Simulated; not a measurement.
# Lutetium, bcc: r²SCAN0 after r²SCAN

How do the levels change when part of the exchange is made exact, and what does it cost? Spin polarisation is left out. The cell comes from an earlier r²SCAN relaxation. Exact exchange is dear, so the k-mesh is coarse, and r²SCAN is run on the same mesh for comparison.

Computed with an electronic-structure code (DFT, plane waves (500 eV) with PBE-made PAW files, scalar-relativistic; functionals as named at each step, unless a step says otherwise).

**1. The system as given**

Symmetry: Im-3m, No. 229, cubic system. Conventional cell: a = 3.898 Å, b = 3.898 Å, c = 3.898 Å, α = 90.00°, β = 90.00°, γ = 90.00°. Lu (site symmetry m-3m) has 8 Lu at 3.38 Å as nearest neighbours.

As a file:

```cif
data_structure
_symmetry_space_group_name_H-M 'Im-3m'
_symmetry_Int_Tables_number 229
_cell_length_a 3.8978
_cell_length_b 3.8978
_cell_length_c 3.8978
_cell_angle_alpha 90.000
_cell_angle_beta 90.000
_cell_angle_gamma 90.000
_cell_volume 59.22
loop_
_atom_site_label
_atom_site_type_symbol
_atom_site_symmetry_multiplicity
_atom_site_Wyckoff_symbol
_atom_site_fract_x
_atom_site_fract_y
_atom_site_fract_z
_atom_site_occupancy
Lu1 Lu 2 a 0.00000 0.00000 0.00000 1
```

**2. r²SCAN on the coarse mesh**

The run with r²SCAN.

The input, input.yaml:

```yaml
crystal:
  lattice:
    - [-1.9489072057, 1.9489072057, 1.9489072057]
    - [1.9489072057, -1.9489072057, 1.9489072057]
    - [1.9489072057, 1.9489072057, -1.9489072057]
  atoms:
    - { symbol: Lu, position: [0.0, 0.0, 0.0] }
hamiltonian:
  xc: r2scan
  pseudopotentials:
    kind: paw
    paw:
      Lu: "pseudopotentials/Lu.paw"
basis:
  ecutwfc: 500
  fft_grid_basis: typed
kpoints:
  mp_grid: { grid: [6, 6, 6], shift: [0, 0, 0] }
magnetization:
  spin_polarized: false
scf:
  occupations: { method: fermi_dirac, width: 0.1 }
output:
  write_density: true
  write_potential: true
  elf: true
  volumetric_format: npy
```

Started as:

```console
> dft run input.yaml --threads 4 --pin off --max-ram 8192MiB --backend cpu --events-out ev --progress --plain --runs-dir out
```

Log, cut to the lines that bear on the results:

```text
Warning: RAYON_NUM_THREADS=4 ignored (pool sized by the plan → 4); use --threads N
[...]
Pseudopotentials: kind: paw
Pseudopotential: Lu, paw, valence charge 25, recommended cutoff 500 eV (meta_gga), <dir>
Functional definition: r2SCAN
[...]
Crystal: 1 atoms, lattice volume = 29.610 Å³
Basis set: ecut = 500 eV, 767 PW (Γ), exchange–correlation on 100×100×100 points (64 copies of the dense FFT grid, shifted against one another)
Bands: 17, of which v1, the nominal top of the filled ones, is band 13 counted from 1 (12 counted from 0)
Symmetry: 48 space group operations
Space group: Im-3m (ITA 229), of the structure as read, at distance tolerance 3.1e-5 Å
k-points: 16 of 216
[...]
SCF iter   1: F=—  HF=-14743.630441 eV  |F-HF|=—  |Δ(HF+E_count)|=         —  Δρ=1.01e-2  dr2=1.72e-2  dr2_τ=1.10e-2  ethr=1.77e-3  ⟨swp⟩=5.8  Hψ=1432  notcnv=0
[...]
SCF iter   7: F=-14743.624222 eV  HF=-14743.624222 eV  |F-HF|=1.15e-8  |Δ(HF+E_count)|=   3.78e-6  Δρ=1.12e-5  dr2=9.94e-9  dr2_τ=5.57e-9  ethr=4.00e-10  ⟨swp⟩=4.6  Hψ=1456  notcnv=0
[...]
SCF converged after 7 iterations
Free energy (F): -14743.624222 eV
[...]
E sigma→0 (E₀):  -14743.593841 eV
Entropy (-TS):   -0.060762 eV (-60.762 meV/atom)
Fermi energy:    13.520633 eV
[...]
--- Band table (eV; the first three rows and the last of 16) ---
  k-point 0: bands = ["-44.5493", "-14.3420", "-14.3420", "-14.3420", "7.1557", "8.2800", "8.2800", "8.2800", "8.3717", "8.3717", "8.3717", "8.3913", "15.9860", "15.9860", "15.9860", "18.1419", "18.1419"]
[...]
```

It took 1.2 s on 4 threads of Arm Neoverse N1, shared host; peak memory 0.33 GiB.

The maps below are laid out on this run's own conventional cell (a, b, c = 3.898, 3.898, 3.898 Å).

Density in a lattice plane of the grid's cell (edges 3.90 and 3.90 Å, at 0.000 of the third edge), which holds Lu.

Values in e/Å³, 12 rows by 12 columns:
```
25.39 14.25  3.45  0.49  0.17  0.12  0.12  0.12  0.17  0.49  3.44 14.22
 5.65  3.45  1.04  0.25  0.14  0.12  0.12  0.12  0.14  0.25  1.04  3.44
 0.66  0.49  0.25  0.14  0.12  0.11  0.11  0.11  0.12  0.14  0.25  0.49
 0.19  0.17  0.14  0.12  0.11  0.11  0.12  0.11  0.11  0.12  0.14  0.17
 0.13  0.12  0.12  0.11  0.11  0.12  0.12  0.12  0.11  0.11  0.12  0.12
 0.12  0.12  0.12  0.11  0.12  0.12  0.12  0.12  0.12  0.11  0.12  0.12
 0.13  0.12  0.12  0.11  0.11  0.12  0.12  0.12  0.11  0.11  0.12  0.12
 0.19  0.17  0.14  0.12  0.11  0.11  0.12  0.11  0.11  0.12  0.14  0.17
 0.66  0.49  0.25  0.14  0.12  0.11  0.11  0.11  0.12  0.14  0.25  0.49
 5.65  3.44  1.04  0.25  0.14  0.12  0.12  0.12  0.14  0.25  1.04  3.45
25.39 14.22  3.44  0.49  0.17  0.12  0.12  0.12  0.17  0.49  3.45 14.25
47.38 25.39  5.65  0.66  0.19  0.13  0.12  0.13  0.19  0.66  5.65 25.39
```
Columns run along the first of these edges and rows up along the second, over one cell in 12 and 12 even steps from the bottom left corner. Atoms in the plane (fractional): Lu at (0.00, 0.00).

ELF in the same plane.

Ten even steps from ' ' (0.08) to '@' (0.87):
```
@@@@@@@@%%**--..  ..==++**++==..  ..--**%%@@@@@@
@@@@@@@@##++::    ::==******==::    ..++##@@@@@@
@@@@@@##++::    ..::==******==::..    ::++##@@@@
####**==::      ..--++**##**++--..      ::==**##
----::..      ..--==****##****==--..      ..::--
            ..--==++****##****++==--..          
      ....::--++++**************++++--::....    
::------==++++**********************++++==------
++++++**************************************++++
**********######******************######********
++++++**************************************++++
::------==++++**********************++++==------
      ....::--++++**************++++--::....    
            ..--==++****##****++==--..          
----::..      ..--==****##****==--..      ..::--
####**==::      ..--++**##**++--..      ::==**##
@@@@@@##++::    ..::==******==::..    ::++##@@@@
@@@@@@@@##++..    ::==******==::    ::++##@@@@@@
@@@@@@@@%%**--..  ..==++**++==..  ..--**%%@@@@@@
%%@@@@@@@@##--..  ..--++**++--..  ..--##@@@@@@@@
```
Columns run along the first of these edges and rows up along the second, over one cell in 24 and 20 even steps from the bottom left corner. Atoms in the plane (fractional): Lu at (0.00, 0.00).

Both are smooth fields of the valence electrons: close to the nuclei they are not physical.

The highest ELF values outside the cores: 0.65 between the atoms, 2.2 Å from Lu.

**3. r²SCAN0, coarse mesh**

The run with r²SCAN0.

Changes to input.yaml since step 2:

```diff
@@ -8,3 +8,3 @@
 hamiltonian:
-  xc: r2scan
+  xc: r2scan0
   pseudopotentials:
@@ -22,6 +22 @@
   occupations: { method: fermi_dirac, width: 0.1 }
-output:
-  write_density: true
-  write_potential: true
-  elf: true
-  volumetric_format: npy
```

Started as:

```console
> dft run input.yaml --threads 4 --pin off --max-ram 8192MiB --backend cpu --events-out ev --progress --plain --runs-dir out
```

Log, cut to the lines that bear on the results:

```text
Warning: RAYON_NUM_THREADS=4 ignored (pool sized by the plan → 4); use --threads N
[...]
[... 2 set-up lines as earlier in the session ...]
Functional definition: r2SCAN0
[...]
Crystal: 1 atoms, lattice volume = 29.610 Å³
Basis set: ecut = 500 eV, 767 PW (Γ), exchange–correlation on 100×100×100 points (64 copies of the dense FFT grid, shifted against one another)
Bands: 17, of which v1, the nominal top of the filled ones, is band 13 counted from 1 (12 counted from 0)
[... 2 set-up lines as earlier in the session ...]
k-points: 16 of 216
[...]
SCF iter   1: F=—  HF=-14743.642349 eV  |F-HF|=—  |Δ(HF+E_count)|=         —  Δρ=1.13e-2  dr2=2.25e-2  dr2_τ=1.29e-2  ethr=1.77e-3  ⟨swp⟩=5.4  Hψ=1119  notcnv=0
[...]
Frozen-core exchange: fock
[...]
hybrid SCF converged: 4 outer / 15 inner (+9 warm-up), last move |dexx| = 4.69e-9 eV, tail = 1.09e-8 eV
Stability not checked: this state was not tested for a lower state beside it, because the functional holds exact exchange (a hybrid, or Hartree-Fock), whose exchange loop this test does not read (fock_operator; see scf.lower_state_search)
Free energy (F): -14738.861472 eV
Frozen-core exchange: fock
[...]
E sigma→0 (E₀):  -14738.844324 eV
Entropy (-TS):   -0.034297 eV (-34.297 meV/atom)
Fermi energy:    13.582474 eV
[...]
--- Band table (eV; the first three rows and the last of 16) ---
  k-point 0: bands = ["-47.6598", "-16.2685", "-16.2685", "-16.2685", "4.9116", "4.9116", "4.9116", "4.9942", "4.9942", "4.9942", "5.0150", "5.8860", "17.0246", "17.0246", "17.0246"]
[...]
  guard bands above this table: 2 of the run's 17 bands. The solve was not asked for them (output.publish_guard_bands: true or output.eigenvalues: true publishes all)
```

Wall time 25 s (4 threads of Arm Neoverse N1, shared host); peak memory 1.1 GiB.

**4. Side by side**

| functional | gap on the mesh | Fermi energy (eV) | SCF cycles | exchange loops | CPU time |
| --- | --- | --- | --- | --- | --- |
| r²SCAN | none (levels filled in part) | 13.521 | 7 | - | 3.4 s |
| r²SCAN0 | none (levels filled in part) | 13.582 | 24 | 4 | 85 s |

**5. Results**

```
                             quantity                         value
                          r²SCAN: gap  none (levels filled in part)
                         r²SCAN0: gap  none (levels filled in part)
  r²SCAN0: SCF cycles, exchange loops                         24, 4
r²SCAN0: CPU time over that of r²SCAN                            25
             r²SCAN0: relative to hcp                  +91 meV/atom
```

Neither r²SCAN nor r²SCAN0 shows a clean gap on this mesh. r²SCAN0 cost 25 times the CPU time of r²SCAN. The exchange operator of r²SCAN0 was renewed in 4 outer loops. To compare with dense-mesh energies, the change of r²SCAN from this mesh and smearing to its dense run (+8.6 meV/atom, from a run not shown) is added. Under r²SCAN0 it lies 91 meV/atom above hcp (computed apart in the same way); on such meshes a few tens of meV are uncertain for metals. The total energies in the logs cannot be compared from one functional to another.
